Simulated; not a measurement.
# NiPt5: further runs on a relaxed guess, part 2 of 3

Aim: for this structure of NiPt5, compute bands, density of states and charges, tighten the relaxation and test it by its phonons.

DFT PBE, scalar-relativistic, plane waves, PAW. Earlier steps stand in the parts before.

**3. Changed: n_extra_bands 32**

The input, input.yaml:

```yaml
crystal:
  lattice:
    - [2.7721974588, 0.0, 0.0]
    - [-1.3860987294, 2.4007934236, 0.0]
    - [0.0, 0.0, 13.5152977452]
  atoms:
    - { symbol: Ni, position: [0.0, 0.0, 0.0], spin: 0.95 }
    - { symbol: Pt, position: [0.3333333333, 0.6666666667, 0.8481358912], spin: 0.3 }
    - { symbol: Pt, position: [0.6666666667, 0.3333333333, 0.1518641088], spin: 0.3 }
    - { symbol: Pt, position: [0.6666666667, 0.3333333333, 0.6733664323], spin: 0.12 }
    - { symbol: Pt, position: [0.0, 0.0, 0.5] }
    - { symbol: Pt, position: [0.3333333333, 0.6666666667, 0.3266335677], spin: 0.12 }
basis:
  ecutwfc: 420
kpoints:
  mp_grid: { grid: [18, 18, 4] }
hamiltonian:
  xc: pbe
scf:
  occupations: { method: gaussian, width: 0.1 }
  n_extra_bands: 32
output:
  forces: true
  eigenvalues: true
  stress: true
magnetization:
  spin_polarized: true
```

Run with:

```console
dft run input.yaml --threads 4 --pin off --max-ram 8192MiB --backend cpu --events-out ev --progress --plain --runs-dir out
```

The log of the run:

```text
Warning: RAYON_NUM_THREADS=4 ignored (pool sized by the plan → 4); use --threads N
scf.n_extra_bands = 32 over 54 filled bands (N_el = 108.0): the run solves 86 bands
Engine: dft, x86_64-unknown-linux-gnu
Pseudopotentials: kind: paw
Pseudopotential: Ni, paw, valence charge 18, recommended cutoff 420 eV (normal), Ni.paw
Pseudopotential: Pt, paw, valence charge 18, recommended cutoff 420 eV (normal), Pt.paw
Functional definition: PBE
  parameter kappa = 0.804
  parameter beta = 0.06672455060314922
  exchange = pbe_x(kappa = kappa, mu = beta*pi^2/3)
  correlation = pbe_c(beta = beta)
Crystal: 6 atoms, lattice volume = 89.951 Å³
Basis set: ecut = 420 eV, 1737 PW (Γ), exchange–correlation on 40×40×192 points (8 copies of the dense FFT grid, shifted against one another)
Bands: 86, of which v1, the nominal top of the filled ones, is band 54 counted from 1 (53 counted from 0)
Symmetry: 12 space group operations
Space group: P-3m1 (ITA 164), of the structure as read, at distance tolerance 4.5e-5 Å
Magnetic group: BNS 164.85 (UNI 1315), of the structure as read, at distance tolerance 4.5e-5 Å
k-points: 138 of 1296
Non-local potential: Ni, projectors of the file, l = 0: 3, l = 1: 2, l = 2: 3, l = 3: 1
Non-local potential: Pt, projectors of the file, l = 0: 3, l = 1: 2, l = 2: 2, l = 3: 1
PAW form: soft (Blöchl's): semilocal exchange-correlation on the pseudo side does not see the compensation charge
PAW one-centre angular grid: Ni, 590 points (default); XC on 64 Gauss nodes
PAW one-centre angular grid: Pt, 590 points (default); XC on 64 Gauss nodes
Initial density: superposition of atomic densities (chi_scale 0.1, normalization cell)
Starting moments: Σ|m| = 1.79 μB on 5 of 6 sites
Initial wavefunctions: pseudopotential atomic-orbital guess
Functional: x = pbe(κ = 0.804, μ = 0.2195149727645171), c = pbe(β = 0.06672455060314922)
SCF iter   1: F=—  HF=-68454.643926 eV  |F-HF|=—  |Δ(HF+E_count)|=         —  Δρ=6.26e-2 (↑4.68e-2 ↓6.26e-2)  dr2=3.20e1  dr2_m=4.44e-1  M=0.847 μB ∫|m|=0.871 μB  β_m=0.30  ethr=3.10e-3  ⟨swp⟩=5.0  Hψ=82868  notcnv=0  defer=3206
Mixer restart at iter 1: flushing history
preconditioner: auto → Kerker (q_TF=auto, 2.813 Å⁻¹)  [metal: Δε(μ)=0.001 eV  Ē_g=16.219 eV  σ=0.100 eV  W_gap=0.01  n_scr=42 (ndim 8)  ℏωp=30.3 eV  f_vac=0.000  D(μ)=11.35/eV (n_scr^D=164)]
spin=Collinear: Kerker preconditioning applied to the charge; magnetization (m = ρ↑ − ρ↓) channel mixes plain (no charge-response kernel on spin).
SCF iter   2: F=—  HF=-68454.793896 eV  |F-HF|=—  |Δ(HF+E_count)|=   1.50e-1  Δρ=3.44e-2 (↑2.83e-2 ↓3.44e-2)  dr2=8.84e0  dr2_m=8.33e-2  M=1.103 μB ∫|m|=1.140 μB  β_m=0.45  ethr=3.10e-3  ⟨swp⟩=2.0  Hψ=29260  notcnv=0  defer=6821
SCF iter   3: F=—  HF=-68455.057864 eV  |F-HF|=—  |Δ(HF+E_count)|=   2.64e-1  Δρ=3.31e-2 (↑1.45e-2 ↓3.31e-2)  dr2=7.14e0  dr2_m=1.46e-1  M=0.910 μB ∫|m|=0.960 μB  β_m=0.53  ethr=3.10e-3  ⟨swp⟩=2.0  Hψ=27420  notcnv=0  defer=6801
SCF iter   4: F=—  HF=-68454.843789 eV  |F-HF|=—  |Δ(HF+E_count)|=   2.14e-1  Δρ=2.45e-2 (↑1.10e-2 ↓2.45e-2)  dr2=9.42e-1  dr2_m=7.45e-2  M=1.287 μB ∫|m|=1.368 μB  β_m=0.46  ethr=3.10e-3  ⟨swp⟩=2.1  Hψ=29292  notcnv=0  defer=6748
SCF iter   5: F=—  HF=-68454.910169 eV  |F-HF|=—  |Δ(HF+E_count)|=   6.64e-2  Δρ=8.12e-3 (↑8.12e-3 ↓5.27e-3)  dr2=1.15e0  dr2_m=3.75e-3  M=1.190 μB ∫|m|=1.269 μB  β_m=0.47  ethr=8.72e-4  ⟨swp⟩=2.1  Hψ=42009  notcnv=0  defer=6738
SCF iter   6: F=—  HF=-68454.923069 eV  |F-HF|=—  |Δ(HF+E_count)|=   1.29e-2  Δρ=1.84e-2 (↑5.30e-3 ↓1.84e-2)  dr2=1.21e-1  dr2_m=1.12e-1  M=1.569 μB ∫|m|=1.667 μB  β_m=0.74  ethr=8.72e-4  ⟨swp⟩=1.9  Hψ=24918  notcnv=0  defer=6739
SCF iter   7: F=—  HF=-68454.946392 eV  |F-HF|=—  |Δ(HF+E_count)|=   2.33e-2  Δρ=4.23e-3 (↑1.67e-3 ↓4.23e-3)  dr2=7.62e-3  dr2_m=5.32e-3  M=1.624 μB ∫|m|=1.737 μB  β_m=0.70  ethr=1.12e-4  ⟨swp⟩=2.0  Hψ=29732  notcnv=0  defer=6737
SCF iter   8: F=—  HF=-68454.945935 eV  |F-HF|=—  |Δ(HF+E_count)|=   4.57e-4  Δρ=1.31e-3 (↑5.14e-4 ↓1.31e-3)  dr2=2.13e-3  dr2_m=4.03e-4  M=1.640 μB ∫|m|=1.759 μB  β_m=0.85  ethr=7.06e-6  ⟨swp⟩=2.1  Hψ=38702  notcnv=0  defer=6748
SCF iter   9: F=—  HF=-68454.946216 eV  |F-HF|=—  |Δ(HF+E_count)|=   2.80e-4  Δρ=3.80e-4 (↑1.80e-4 ↓3.80e-4)  dr2=1.93e-4  dr2_m=2.91e-5  M=1.649 μB ∫|m|=1.770 μB  β_m=0.92  ethr=1.97e-6  ⟨swp⟩=1.0  Hψ=23801  notcnv=0  defer=6747
SCF iter  10: F=—  HF=-68454.946233 eV  |F-HF|=—  |Δ(HF+E_count)|=   1.75e-5  Δρ=1.16e-4 (↑3.34e-5 ↓1.16e-4)  dr2=1.31e-5  dr2_m=2.52e-6  M=1.652 μB ∫|m|=1.775 μB  β_m=0.96  ethr=1.79e-7  ⟨swp⟩=1.0  Hψ=23749  notcnv=0  defer=6746
SCF iter  11: F=—  HF=-68454.946233 eV  |F-HF|=—  |Δ(HF+E_count)|=   3.18e-7  Δρ=4.65e-5 (↑1.38e-5 ↓4.65e-5)  dr2=7.09e-6  dr2_m=4.56e-7  M=1.651 μB ∫|m|=1.774 μB  β_m=0.93  ethr=1.22e-8  ⟨swp⟩=2.0  Hψ=26774  notcnv=0  defer=6746
SCF iter  12: F=—  HF=-68454.946234 eV  |F-HF|=—  |Δ(HF+E_count)|=   2.18e-7  Δρ=4.72e-5 (↑7.75e-6 ↓4.72e-5)  dr2=2.56e-6  dr2_m=5.03e-7  M=1.651 μB ∫|m|=1.774 μB  β_m=0.96  ethr=6.56e-9  ⟨swp⟩=1.0  Hψ=23749  notcnv=0  defer=6746
SCF iter  13: F=—  HF=-68454.946234 eV  |F-HF|=—  |Δ(HF+E_count)|=   1.53e-7  Δρ=2.60e-5 (↑5.92e-6 ↓2.60e-5)  dr2=1.14e-6  dr2_m=1.06e-7  M=1.651 μB ∫|m|=1.773 μB  β_m=0.79  ethr=2.37e-9  ⟨swp⟩=1.0  Hψ=23736  notcnv=0  defer=6746
SCF iter  14: F=—  HF=-68454.946234 eV  |F-HF|=—  |Δ(HF+E_count)|=   4.26e-8  Δρ=5.82e-6 (↑1.80e-6 ↓5.82e-6)  dr2=5.08e-8  dr2_m=9.77e-9  M=1.651 μB ∫|m|=1.773 μB  β_m=0.87  ethr=1.06e-9  ⟨swp⟩=1.1  Hψ=23759  notcnv=0  defer=6746
SCF iter  15: F=—  HF=-68454.946234 eV  |F-HF|=—  |Δ(HF+E_count)|=   3.29e-9  Δρ=2.09e-6 (↑2.05e-6 ↓2.09e-6)  dr2=9.63e-10  dr2_m=3.35e-9  M=1.651 μB ∫|m|=1.774 μB  β_m=0.79  ethr=4.70e-11  ⟨swp⟩=1.0  Hψ=23736  notcnv=0  defer=6746
SCF iter  16: F=-68454.946234 eV  HF=-68454.946234 eV  |F-HF|=3.06e-8  |Δ(HF+E_count)|=  9.90e-10  Δρ=4.53e-6 (↑6.60e-7 ↓4.53e-6)  dr2=3.23e-8  dr2_m=4.14e-9  M=1.651 μB ∫|m|=1.774 μB  ethr=1.00e-12  ⟨swp⟩=8.8  Hψ=131709  notcnv=0
SCF 1 converged in 16 iterations: F = -68454.946234 eV  dr2 = 3.23e-8
SCF converged after 16 iterations
Magnetization: 1.6511 μB (54.8255 up, 53.1745 down)
Absolute magnetization: 1.7742 μB (∫|ρ↑−ρ↓|, with the PAW one-centre terms)
Spin contamination: 0.0990 ħ² per cell (⟨S²⟩ above its minimum at these occupations)
Per-site moments (μB) at R_I (Å): [(0.8654772164095905, 1.0736419031786248), (0.27183283466826413, 1.0736419031786253), (0.27183283466826397, 1.0736419031786248), (0.11120343836147568, 1.143531451748459), (0.0558843049048133, 1.143531451748459), (0.1112034383614757, 1.143531451748459)]
Free energy (F): -68454.946234 eV
Harris-Foulkes:  -68454.946234 eV  (|F-HF|=3.06e-8)
Internal energy: -68454.899318 eV  (E = F + TS)
E sigma→0 (E₀):  -68454.922776 eV
Entropy (-TS):   -0.046915 eV (-7.819 meV/atom)
Fermi energy:    21.545901 eV
--- Per-component energies (eV) ---
  E_band       = -1015.966668
  E_kinetic    = 3466.630235
  E_local      = -11577.849524  (includes V_loc(G=0)·N_el)
  E_nonlocal   = 1637.070916
  E_hartree    = 4525.385499
  E_xc         = -1392.509748
  E_vxc        = -1621.939489  (∫ρ·V_xc dr)
  E_paw        = -48901.351380  (= ΣΔE_a)
  E_vpaw       = -1970.661291  (= ΣTr[D̂ρ^β])
  E_aug_tail   = 0.001501  (compensation charges beyond the density's cutoff)
  E_ewald      = -16212.276817
  E_smearing   = -0.046915  (= −TS)
  E_closure    = 0.000000  (closes the sum)
  Σ components = -68454.946234   (vs F -68454.946234, Δ=0.00e0)
--- Forces (eV/Å), atoms counted from 1 ---
  atom   1  Ni     0.00000000     0.00000000     0.00000000
  atom   2  Pt     0.00000000    -0.00000000    -0.00048560
  atom   3  Pt    -0.00000000     0.00000000     0.00048560
  atom   4  Pt     0.00000000    -0.00000000    -0.00033098
  atom   5  Pt     0.00000000     0.00000000     0.00000000
  atom   6  Pt     0.00000000     0.00000000     0.00033098
  max |Σ_I F_I| component: 4.63e-18 eV/Å
--- Stress (GPa, compression-positive) ---
        0.014894       0.000000       0.000000
        0.000000       0.014894       0.000000
        0.000000       0.000000       0.030820
  P = ⅓ Tr σ = 0.0202 GPa (0.202 kbar)
--- Band table (eV; the first three rows and the last of 276) ---
  k-point 0 ↑: bands = ["-82.0507", "-76.9836", "-76.9835", "-76.8240", "-76.8127", "-76.8066", "-42.6078", "-42.3267", "-42.3267", "-31.2504", "-31.2435", "-31.0951", "-31.0474", "-31.0474", "-31.0473", "-31.0473", "-30.9551", "-30.9120", "-30.9120", "-30.8959", "-30.8959", "-30.8769", "-30.8769", "-30.8449", "11.7954", "12.6293", "12.9494", "14.1453", "14.3616", "15.6004", "17.4019", "17.5862", "17.8360", "17.8360", "18.0103", "18.0103", "18.0196", "18.0196", "18.1625", "18.1625", "18.2019", "18.2019", "18.2700", "18.6010", "18.9890", "18.9890", "19.3359", "19.9517", "19.9517", "19.9876", "19.9876", "20.1471", "20.1471", "20.6804", "20.6804", "20.7301", "20.7301", "21.3656", "21.4085", "21.4085", "27.1135", "31.4285", "31.8426", "36.1695", "36.3694", "36.4567", "36.9703", "37.2926", "37.7815", "38.4265", "40.3347", "40.3347", "41.1392", "41.6702", "41.6702", "41.9632", "41.9632", "42.2834", "42.2834", "42.7627", "42.7627", "43.2802", "43.9684", "43.9684", "45.3556", "45.5003"]
  k-point 1 ↑: bands = ["-82.0507", "-76.9836", "-76.9835", "-76.8240", "-76.8127", "-76.8066", "-42.6078", "-42.3267", "-42.3267", "-31.2515", "-31.2423", "-31.0953", "-31.0474", "-31.0474", "-31.0473", "-31.0473", "-30.9549", "-30.9120", "-30.9120", "-30.8959", "-30.8959", "-30.8769", "-30.8769", "-30.8450", "11.8514", "12.3809", "13.2376", "14.0351", "14.3840", "15.5933", "17.4288", "17.5903", "17.8471", "17.8471", "17.8601", "17.9665", "17.9665", "18.0572", "18.0572", "18.1688", "18.1688", "18.1870", "18.1870", "18.9921", "18.9921", "19.0691", "19.4810", "19.9578", "19.9578", "20.0363", "20.0363", "20.1474", "20.1474", "20.4418", "20.4418", "20.9594", "20.9594", "21.0417", "21.3630", "21.3630", "27.5372", "30.1137", "33.1781", "35.8013", "36.2598", "36.4376", "36.8350", "37.4182", "37.5390", "38.9589", "40.4291", "40.4291", "41.1740", "41.4468", "41.4468", "41.8186", "41.8186", "42.2945", "42.2945", "42.9370", "43.3360", "43.3360", "43.6359", "43.6359", "45.3550", "45.7529"]
  k-point 2 ↑: bands = ["-82.0507", "-76.9836", "-76.9835", "-76.8240", "-76.8127", "-76.8066", "-42.6078", "-42.3267", "-42.3267", "-31.2523", "-31.2413", "-31.0955", "-31.0474", "-31.0474", "-31.0473", "-31.0473", "-30.9548", "-30.9120", "-30.9120", "-30.8959", "-30.8959", "-30.8769", "-30.8769", "-30.8450", "11.9515", "12.1788", "13.4993", "13.8686", "14.3985", "15.5861", "17.5414", "17.5531", "17.6048", "17.8633", "17.8633", "17.9365", "17.9365", "18.0823", "18.0823", "18.1574", "18.1574", "18.1837", "18.1837", "18.9951", "18.9951", "19.1886", "19.9640", "19.9640", "20.0267", "20.1038", "20.1038", "20.2090", "20.2090", "20.2347", "20.2347", "20.4731", "21.1122", "21.1122", "21.2825", "21.2825", "28.3279", "29.0115", "34.5570", "34.6665", "36.2968", "36.4577", "36.7129", "37.4351", "37.5110", "39.3508", "40.5713", "40.5713", "41.1986", "41.2085", "41.2085", "41.6327", "41.6327", "42.6256", "42.6856", "42.6856", "43.0648", "43.0648", "43.9450", "43.9450", "45.3096", "45.4683"]
  k-point 137 ↓: bands = ["-80.9809", "-76.7970", "-76.7970", "-76.7604", "-76.7227", "-76.7227", "-41.5057", "-41.3526", "-41.3526", "-31.1368", "-31.1368", "-31.1323", "-31.1271", "-31.1207", "-31.1207", "-31.0837", "-31.0741", "-31.0741", "-31.0619", "-30.9187", "-30.9187", "-30.8724", "-30.8349", "-30.8349", "16.2995", "16.2997", "16.2997", "16.5308", "16.6726", "16.6726", "16.9252", "17.0450", "17.0450", "17.0705", "17.3592", "17.3592", "17.7505", "17.8623", "17.8623", "17.8984", "19.0278", "19.0278", "19.5021", "19.5605", "19.6182", "19.6182", "20.6491", "20.6491", "21.2358", "21.2807", "21.2807", "21.3680", "21.5634", "21.5634", "25.5991", "25.5991", "26.3868", "26.3868", "26.4130", "26.8589", "28.2445", "28.2445", "28.7489", "28.7489", "28.9621", "29.3335", "32.2194", "32.2194", "32.3299", "32.3299", "32.4276", "33.3356", "36.5026", "36.5026", "36.6525", "36.9853", "36.9853", "37.0618", "41.1290", "41.1549", "41.1549", "41.6519", "43.4340", "43.4340", "47.0924", "47.1798"]
```

Run time: 58 s. Hardware: 4 threads of Intel Xeon Platinum 8259CL at 2.50GHz (Skylake/Cascade Lake), shared host; peak memory 1.7 GiB.

| run | ending | energy change | pressure (GPa) | gap (eV) | abs. moment (μB) | force (eV/Å) | cycles | time |
| --- | --- | --- | --- | --- | --- | --- | --- | --- |
| step 2 | converged | 0 | 0.0 | 0.00 | 1.77 | 0.00 | - | 79 s |
| variant | converged | 0.0 meV/atom | 0.0 | 0.00 | 1.77 | 0.00 | 16 | 58 s |

The changed band count doesn't alter the result here (within 0.5 meV/atom).

[end of part 2 of 3]
